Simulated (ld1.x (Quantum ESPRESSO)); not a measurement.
# Tm: generating and testing a TM potential

Aim: build the potential from the settings below, then test how well it stands in for the atom: other configurations, scattering, ghost states and the plane-wave cutoff that it needs.

The numbers are computed with ld1.x (Quantum ESPRESSO) 7.5 (PBEsol, scalar-relativistic, spin-unpolarised reference atom).

## (1) Starting point

Typed settings, in words:

- element: thulium (Tm, Z = 69)
- type: norm-conserving Troullier–Martins (Kleinman–Bylander form)
- frozen core: [Kr] 4d10 5s2
- valence charge: 21
- reference configuration: 4f13 5p6 5d0 6s1.75 6p0.25
- partial waves: 6s (bound): rc 3.55 bohr; 5d (bound, empty): rc 2.10 bohr; 4f (bound): rc 0.60 bohr; 5p (bound): rc 1.85 bohr
- occupied shells without a wave: 6p
- local potential: the p channel
- core correction: not asked for

An earlier all-electron run gives the scale for the radii.

All-electron outer shells of the reference configuration (PBEsol, scalar-relativistic, ld1.x):

| shell | level (eV) | outermost node (bohr) | outermost maximum (bohr) |
| --- | --- | --- | --- |
| 4d | -171.88 | 0.24 | 0.50 |
| 5s | -53.84 | 0.59 | 1.10 |
| 5p | -27.35 | 0.64 | 1.26 |
| 6s | -4.13 | 1.49 | 3.29 |
| 4f | -3.54 | – | 0.50 |
| 6p | -1.29 | 1.84 | 4.67 |
| 5d | -1.08 | 0.72 | 2.07 |

## (2) The generation run

Tm.in

```
 &input
   title='Tm', zed=69., rel=1, dft='PBESOL', iswitch=3,
   config='[Xe] 4f13 5d0 6s1.75 6p0.25',
   nld=4, rlderiv=3.85, eminld=-4.0, emaxld=5.0, deld=0.02
 /
 &inputp
   pseudotype=2, tm=.true., lloc=1,
   nlcc=.false.,
   file_pseudopw='Tm.UPF', file_wfcaegen='ae.wfc', file_wfcncgen='nc.wfc', file_beta='beta', file_chi='chi'
 /
4
6S  1  0   1.75   0.00  3.55  3.55  0.0
5D  3  2   0.00   0.00  2.10  2.10  0.0
4F  4  3  13.00   0.00  0.60  0.60  0.0
5P  2  1   6.00   0.00  1.85  1.85  0.0
 &test
   configts(1)='4f13 5p6 5d0 6s1.75 6p0.25'
 /
```

Command:

```sh
$ ld1.x < Tm.in > Tm.out
```

What the program wrote to Tm.out (without the banner and most projector matrices):

```text
     Program LD1 v.7.5
     --------------------------- All-electron run ----------------------------

     Tm
     scalar relativistic calculation

     atomic number is 69.00
     dft =PBESOL   lsd =0 sic =0 latt =0  beta=0.20 tr2=1.0E-14
     Exchange-correlation= PBESOL
                           (   1   4  10   8   0   0   0)
     mesh =1269 r(mesh) = 101.07810 a.u. xmin = -7.00 dx = 0.01250
     1 Ry =  13.60569312 eV, c = 137.03599908

     n l     nl                  e(Ry)          e(Ha)          e(eV)
     1 0     1S 1( 2.00)     -4356.1937     -2178.0969    -59269.0350
     2 0     2S 1( 2.00)      -735.0011      -367.5006    -10000.2000
     2 1     2P 1( 6.00)      -648.9976      -324.4988     -8830.0620
     3 0     3S 1( 2.00)      -165.1930       -82.5965     -2247.5654
     3 1     3P 1( 6.00)      -139.1559       -69.5779     -1893.3120
     4 0     4S 1( 2.00)       -32.5434       -16.2717      -442.7760
     4 1     4P 1( 6.00)       -23.9880       -11.9940      -326.3732
     3 2     3D 1(10.00)      -107.0112       -53.5056     -1455.9613
     5 0     5S 1( 2.00)        -3.9572        -1.9786       -53.8408
     5 1     5P 1( 6.00)        -2.0104        -1.0052       -27.3528
     4 2     4D 1(10.00)       -12.6329        -6.3165      -171.8799
     4 3     4F 1(13.00)        -0.2603        -0.1302        -3.5418
     5 2     5D 1( 0.00)        -0.0797        -0.0399        -1.0844
     6 0     6S 1( 1.75)        -0.3034        -0.1517        -4.1279
     6 1     6P 1( 0.25)        -0.0950        -0.0475        -1.2922

     final scf error:  3.0E-15 reached in  28 iterations

     Etot =  -27126.335116 Ry,  -13563.167558 Ha, -369072.591140 eV

     Ekin =   29486.326024 Ry,   14743.163012 Ha,  401181.903207 eV
     Encl =  -66684.120111 Ry,  -33342.060056 Ha, -907283.674408 eV
     Eh   =   10633.136800 Ry,    5316.568400 Ha,  144671.196233 eV
     Exc  =    -561.677829 Ry,    -280.838914 Ha,   -7642.016172 eV

     normalization and overlap integrals

     s(1S/1S) =  1.000000  <r> =   0.0200  <r2> =    0.0005  r(max) =   0.0126
     s(2S/2S) =  1.000000  <r> =   0.0849  <r2> =    0.0085  r(max) =   0.0718
     s(2P/2P) =  1.000000  <r> =   0.0754  <r2> =    0.0069  r(max) =   0.0588
     s(3S/3S) =  1.000000  <r> =   0.2210  <r2> =    0.0558  r(max) =   0.2026
     s(3P/3P) =  1.000000  <r> =   0.2204  <r2> =    0.0563  r(max) =   0.2001
     s(4S/4S) =  1.000000  <r> =   0.4979  <r2> =    0.2800  r(max) =   0.4623
     s(4P/4P) =  1.000000  <r> =   0.5286  <r2> =    0.3180  r(max) =   0.4860
     s(3D/3D) =  1.000000  <r> =   0.1999  <r2> =    0.0469  r(max) =   0.1638
     s(5S/5S) =  1.000000  <r> =   1.2300  <r2> =    1.7064  r(max) =   1.0952
     s(5P/5P) =  1.000000  <r> =   1.4726  <r2> =    2.4784  r(max) =   1.2566
     s(4D/4D) =  1.000000  <r> =   0.5718  <r2> =    0.3798  r(max) =   0.4983
     s(4F/4F) =  1.000001  <r> =   0.8102  <r2> =    0.9243  r(max) =   0.4983
     s(5D/5D) =  1.000000  <r> =   3.5917  <r2> =   16.9919  r(max) =   2.0717
     s(6S/6S) =  1.000000  <r> =   3.9311  <r2> =   17.6422  r(max) =   3.2900
     s(6P/6P) =  1.000000  <r> =   5.7512  <r2> =   38.4439  r(max) =   4.6688

     ------------------------ End of All-electron run ------------------------

     --------------------- Generating NC pseudopotential ---------------------

      Generating local pot.: lloc=1, matching radius rcloc =   1.8500

      Wfc   6S  rcut= 3.546  Using Troullier-Martins method

      Wfc   5D  rcut= 2.098  Using Troullier-Martins method

      Wfc   4F  rcut= 0.601  Using Troullier-Martins method

     ------------------- End of pseudopotential generation -------------------

     [... the all-electron block is printed once more ...]


     Computing logarithmic derivative in   3.84650
     Message from routine run_pseudo:
     Warning: convergence not achieved
     Computing logarithmic derivative in   3.84650
     Computing the partial wave expansion
     R is outside the sphere for l=    0 j= 0.00
       no projector for channel:   1
     R is outside the sphere for l=    2 j= 0.00
     R is outside the sphere for l=    3 j= 0.00

     ---------------------- Testing the pseudopotential ----------------------

     Tm
     scalar relativistic calculation

     atomic number is 69.00   valence charge is 21.00
     dft =PBESOL   lsd =0 sic =0 latt =0  beta=0.20 tr2=1.0E-14
     mesh =1269 r(mesh) = 101.07810 xmin = -7.00 dx = 0.01250

     n l     nl             e AE (Ry)        e PS (Ry)    De AE-PS (Ry)
     4 3     4F   1(13.00)       -0.26032       -0.25858       -0.00174
     2 1     5P   1( 6.00)       -2.01039       -2.01040        0.00001
     3 2     5D   1( 0.00)       -0.07970       -0.07970       -0.00000
     1 0     6S   1( 1.75)       -0.30339       -0.30339        0.00000
     3 1     6P   1( 0.25)       -0.09497       -0.09662        0.00164

     eps = 3.5E-12  iter =201

     Etot =  -27126.335116 Ry,  -13563.167558 Ha, -369072.591140 eV
     Etotps =  -361.289900 Ry,    -180.644950 Ha,   -4915.599511 eV

     Ekin =     633.182036 Ry,     316.591018 Ha,    8614.880471 eV
     Encl =    -770.614950 Ry,    -385.307475 Ha,  -10484.750527 eV
     Ehrt =     356.520593 Ry,     178.260297 Ha,    4850.709783 eV
     Ecxc =     -35.977042 Ry,     -17.988521 Ha,    -489.492595 eV
     Epseu=    -544.400537 Ry,    -272.200269 Ha,   -7406.946643 eV

     ---------------------- End of pseudopotential test ----------------------
```

Run time: 3.6 s. Hardware: 1 thread, shared host. This counts the later configuration tests of the new file too.

All-electron and pseudo partial waves u(r) = r·R(r), from the program's wave files:

```tsv
r (bohr)	4f AE	4f PS	5d AE	5d PS
0.178	0.4120	0.2821	0.0881	0.0028
0.355	1.0143	1.0581	-0.1659	0.0212
0.533	1.1275	1.1283	-0.1602	0.0652
0.710	1.0054	1.0054	-0.0067	0.1347
0.888	0.8363	0.8363	0.1585	0.2213
1.065	0.6825	0.6825	0.2901	0.3100
1.243	0.5546	0.5546	0.3848	0.3882
1.420	0.4527	0.4527	0.4476	0.4473
1.598	0.3714	0.3714	0.4869	0.4865
1.775	0.3071	0.3071	0.5087	0.5087
1.953	0.2554	0.2554	0.5185	0.5185
2.130	0.2141	0.2141	0.5200	0.5200
2.308	0.1806	0.1806	0.5160	0.5160
2.485	0.1535	0.1535	0.5084	0.5084
2.662	0.1312	0.1312	0.4987	0.4987
2.840	0.1128	0.1128	0.4876	0.4876
3.018	0.0976	0.0976	0.4758	0.4758
3.195	0.0849	0.0849	0.4635	0.4635
3.373	0.0742	0.0742	0.4508	0.4508
3.550	0.0651	0.0651	0.4378	0.4378
3.728	0.0573	0.0573	0.4245	0.4245
3.905	0.0506	0.0506	0.4110	0.4110
4.083	0.0448	0.0448	0.3973	0.3973
4.260	0.0397	0.0397	0.3836	0.3836
4.438	0.0353	0.0353	0.3697	0.3697
4.615	0.0314	0.0314	0.3559	0.3559
```

(Continued in part 2 of 2.)
